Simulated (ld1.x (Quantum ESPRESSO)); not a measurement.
# Ta: generating and testing a TM potential

Do these settings give a usable potential? It is generated, then checked for transferability, scattering, ghosts and hardness.

Method: ld1.x (Quantum ESPRESSO) 7.5, PBEsol, fully relativistic.

## (1) Starting point

Typed settings, in words:

| Quantity | Value |
| --- | --- |
| element | tantalum (Ta, Z = 73) |
| type | norm-conserving Troullier–Martins (Kleinman–Bylander form) |
| frozen core | [Xe] 4f14 |
| valence charge | 5 |
| reference configuration | 5d3 6s2 6p0 |
| partial waves | 6s (bound): rc 2.30 bohr; 6p (bound, empty): rc 3.60 bohr; 5d (bound): rc 2.40 bohr |
| local potential | the d channel |
| core correction | Bessel-smoothed model core inside 2.15 bohr |

## (2) The generation run

Input file Ta.in:

```
 &input
   title='Ta', zed=73., rel=2, dft='PBESOL', iswitch=3,
   config='[Xe] 4f14 5d3 6s2 6p0', rel_dist='average',
   nld=5, rlderiv=3.90, eminld=-2.0, emaxld=5.0, deld=0.02
 /
 &inputp
   pseudotype=2, tm=.true., lloc=2,
   nlcc=.true., new_core_ps=.true., rcore=2.15,
   file_pseudopw='Ta.UPF', file_wfcaegen='ae.wfc', file_wfcncgen='nc.wfc', file_beta='beta', file_chi='chi'
 /
3
6S  1  0   2.00   0.00  2.30  2.30  0.0
6P  2  1   0.00   0.00  3.60  3.60  0.0
5D  3  2   3.00   0.00  2.40  2.40  0.0
 &test
   configts(1)='5d3 6s2 6p0'
 /
```

Run with:

```bash
$ ld1.x < Ta.in > Ta.out
```

What the program wrote to Ta.out (without the banner and most projector matrices):

```text
     Program LD1 v.7.5
     --------------------------- All-electron run ----------------------------

     Ta
     dirac relativistic calculation

     atomic number is 73.00
     dft =PBESOL   lsd =0 sic =0 latt =0  beta=0.20 tr2=1.0E-14
     Exchange-correlation= PBESOL
                           (   1   4  10   8   0   0   0)
     mesh =1273 r(mesh) = 100.43799 a.u. xmin = -7.00 dx = 0.01250
     1 Ry =  13.60569312 eV, c = 137.03599908

     n l j   nl                  e(Ry)          e(Ha)          e(eV)
     Spin orbit split results
     1 0 0.5 1S 1( 2.00)     -4943.1049     -2471.5525    -67254.3686
     2 0 0.5 2S 1( 2.00)      -848.7276      -424.3638    -11547.5279
     2 1 0.5 2P 1( 2.00)      -811.1208      -405.5604    -11035.8608
     2 1 1.5 2P 1( 4.00)      -717.8081      -358.9041     -9766.2771
     3 0 0.5 3S 1( 2.00)      -194.3992       -97.1996     -2644.9356
     3 1 0.5 3P 1( 2.00)      -177.6947       -88.8473     -2417.6595
     3 1 1.5 3P 1( 4.00)      -157.6086       -78.8043     -2144.3738
     4 0 0.5 4S 1( 2.00)       -39.6093       -19.8046      -538.9113
     4 1 0.5 4P 1( 2.00)       -32.7276       -16.3638      -445.2811
     4 1 1.5 4P 1( 4.00)       -28.0962       -14.0481      -382.2679
     3 2 1.5 3D 1( 4.00)      -129.4112       -64.7056     -1760.7291
     3 2 2.5 3D 1( 6.00)      -125.0352       -62.5176     -1701.1910
     5 0 0.5 5S 1( 2.00)        -5.3553        -2.6776       -72.8625
     5 1 0.5 5P 1( 2.00)        -3.3611        -1.6805       -45.7299
     5 1 1.5 5P 1( 4.00)        -2.7155        -1.3578       -36.9469
     4 2 1.5 4D 1( 4.00)       -16.7923        -8.3961      -228.4704
     4 2 2.5 4D 1( 6.00)       -15.9416        -7.9708      -216.8959
     4 3 2.5 4F 1( 6.00)        -1.8937        -0.9468       -25.7646
     4 3 3.5 4F 1( 8.00)        -1.7479        -0.8740       -23.7818
     5 2 1.5 5D 1( 1.20)        -0.2927        -0.1464        -3.9829
     5 2 2.5 5D 1( 1.80)        -0.2496        -0.1248        -3.3961
     6 0 0.5 6S 1( 2.00)        -0.4023        -0.2011        -5.4735
     6 1 0.5 6P 1( 0.00)        -0.1249        -0.0625        -1.6996
     6 1 1.5 6P 1( 0.00)        -0.0917        -0.0458        -1.2474
     Averaged results
     1 0     1S 1( 2.00)     -4943.1049     -2471.5525    -67254.3686
     2 0     2S 1( 2.00)      -848.7276      -424.3638    -11547.5279
     2 1     2P 1( 6.00)      -748.9124      -374.4562    -10189.4716
     3 0     3S 1( 2.00)      -194.3992       -97.1996     -2644.9356
     3 1     3P 1( 6.00)      -164.3039       -82.1520     -2235.4690
     4 0     4S 1( 2.00)       -39.6093       -19.8046      -538.9113
     4 1     4P 1( 6.00)       -29.6400       -14.8200      -403.2723
     3 2     3D 1(10.00)      -126.7856       -63.3928     -1725.0063
     5 0     5S 1( 2.00)        -5.3553        -2.6776       -72.8625
     5 1     5P 1( 6.00)        -2.9307        -1.4654       -39.8746
     4 2     4D 1(10.00)       -16.2818        -8.1409      -221.5257
     4 3     4F 1(14.00)        -1.8104        -0.9052       -24.6316
     5 2     5D 1( 3.00)        -0.2669        -0.1334        -3.6308
     6 0     6S 1( 2.00)        -0.4023        -0.2011        -5.4735
     6 1     6P 1( 0.00)        -0.1028        -0.0514        -1.3982

     final scf error:  9.6E-15 reached in  27 iterations

     Etot =  -31242.464998 Ry,  -15621.232499 Ha, -425075.391174 eV

     Ekin =   35077.247320 Ry,   17538.623660 Ha,  477250.262633 eV
     Encl =  -77940.361650 Ry,  -38970.180825 Ha,-1060432.642503 eV
     Eh   =   12245.900699 Ry,    6122.950349 Ha,  166613.966920 eV
     Exc  =    -625.251367 Ry,    -312.625683 Ha,   -8506.978224 eV

     normalization and overlap integrals

     s(1S/1S) =  1.000000  <r> =   0.0187  <r2> =    0.0005  r(max) =   0.0116
     s(2S/2S) =  1.000000  <r> =   0.0783  <r2> =    0.0073  r(max) =   0.0670
     s(2P/2P) =  1.000000  <r> =   0.0649  <r2> =    0.0052  r(max) =   0.0503
     s(2P/2P) =  1.000000  <r> =   0.0727  <r2> =    0.0064  r(max) =   0.0570
     s(3S/3S) =  1.000000  <r> =   0.2044  <r2> =    0.0479  r(max) =   0.1891
     s(3P/3P) =  1.000000  <r> =   0.1943  <r2> =    0.0440  r(max) =   0.1776
     s(3P/3P) =  1.000000  <r> =   0.2089  <r2> =    0.0506  r(max) =   0.1915
     s(4S/4S) =  1.000000  <r> =   0.4587  <r2> =    0.2379  r(max) =   0.4315
     s(4P/4P) =  1.000000  <r> =   0.4645  <r2> =    0.2459  r(max) =   0.4315
     s(4P/4P) =  1.000000  <r> =   0.4977  <r2> =    0.2820  r(max) =   0.4593
     s(3D/3D) =  1.000000  <r> =   0.1830  <r2> =    0.0393  r(max) =   0.1491
     s(3D/3D) =  1.000000  <r> =   0.1875  <r2> =    0.0412  r(max) =   0.1529
     s(5S/5S) =  1.000000  <r> =   1.1008  <r2> =    1.3634  r(max) =   0.9847
     s(5P/5P) =  1.000000  <r> =   1.2202  <r2> =    1.6907  r(max) =   1.0613
     s(5P/5P) =  1.000000  <r> =   1.3279  <r2> =    2.0055  r(max) =   1.1440
     s(4D/4D) =  1.000000  <r> =   0.5166  <r2> =    0.3097  r(max) =   0.4536
     s(4D/4D) =  1.000000  <r> =   0.5281  <r2> =    0.3235  r(max) =   0.4651
     s(4F/4F) =  1.000000  <r> =   0.6340  <r2> =    0.5116  r(max) =   0.4369
     s(4F/4F) =  1.000000  <r> =   0.6450  <r2> =    0.5309  r(max) =   0.4424
     s(5D/5D) =  1.000000  <r> =   2.1897  <r2> =    5.9129  r(max) =   1.5443
     s(5D/5D) =  1.000000  <r> =   2.3008  <r2> =    6.5648  r(max) =   1.6033
     s(6S/6S) =  1.000000  <r> =   3.2869  <r2> =   12.3259  r(max) =   2.7789
     s(6P/6P) =  1.000000  <r> =   4.5339  <r2> =   24.0682  r(max) =   3.6130
     s(6P/6P) =  1.000000  <r> =   5.0617  <r2> =   30.1044  r(max) =   3.9434

     ------------------------ End of All-electron run ------------------------

     --------------------- Generating NC pseudopotential ---------------------

      Generating local pot.: lloc=2, j= 1.50, matching radius rcloc =   2.4000

      Generating local pot.: lloc=2, j= 2.50, matching radius rcloc =   2.4000

      Computing core charge for nlcc:

       r > 2.16 : true rho core
      Core charge pseudized with two Bessel functions
      Integrated core pseudo-charge :   8.01

     Fully relativistic calculation: |psi|^2

     Wfc 6S LC norm =  0.99995586 SC norm =  0.00004322 missing  0.00000092

     Wfc 6P LC norm =  0.99997789 SC norm =  0.00002202 missing  0.00000008

     Wfc 6P LC norm =  0.99998224 SC norm =  0.00001574 missing  0.00000202

      Wfc   6S  rcut= 2.304  Using Troullier-Martins method

      Wfc   6P  rcut= 3.613  Using Troullier-Martins method

      Wfc   6P  rcut= 3.613  Using Troullier-Martins method

     ------------------- End of pseudopotential generation -------------------

     [... the all-electron block is printed once more ...]


     Computing logarithmic derivative in   3.91890
     Computing logarithmic derivative in   3.91890
     Computing the partial wave expansion
     R is outside the sphere for l=    0 j= 0.50
     R is outside the sphere for l=    1 j= 0.50
     R is outside the sphere for l=    1 j= 1.50
       no projector for channel:   2
       no projector for channel:   2

     ---------------------- Testing the pseudopotential ----------------------

     Ta
     dirac relativistic calculation

     atomic number is 73.00   valence charge is  5.00
     dft =PBESOL   lsd =0 sic =0 latt =0  beta=0.20 tr2=1.0E-14
     mesh =1273 r(mesh) = 100.43799 xmin = -7.00 dx = 0.01250

     n l  j  nl             e AE (Ry)       e PS (Ry)    De AE-PS (Ry)
     3 2 1.5 5D   1( 1.20)       -0.29274       -0.26617       -0.02657  !
     3 2 2.5 5D   1( 1.80)       -0.24961       -0.26617        0.01656  !
     1 0 0.5 6S   1( 2.00)       -0.40229       -0.40229        0.00000
     2 1 0.5 6P   1( 0.00)       -0.12492       -0.12492       -0.00000
     2 1 1.5 6P   1( 0.00)       -0.09168       -0.09168        0.00000

     eps = 1.9E-15  iter = 15

     Etot =  -31242.464998 Ry,  -15621.232499 Ha, -425075.391174 eV
     Etotps =   -18.781862 Ry,      -9.390931 Ha,    -255.540246 eV

     Ekin =       8.557631 Ry,       4.278816 Ha,     116.432507 eV
     Encl =     -24.001967 Ry,     -12.000983 Ha,    -326.563391 eV
     Ehrt =       8.506203 Ry,       4.253101 Ha,     115.732784 eV
     Ecxc =     -12.709409 Ry,      -6.354705 Ha,    -172.920322 eV
     (Ecc =      -9.106412 Ry,      -4.553206 Ha,    -123.899047 eV)
     Epseu=       0.865680 Ry,       0.432840 Ha,      11.778177 eV

     ---------------------- End of pseudopotential test ----------------------
```

Run time: 2.3 s. Hardware: 1 thread, shared host. (Generation and the later configuration tests together.)

(Part 1 of 2 ends here.)
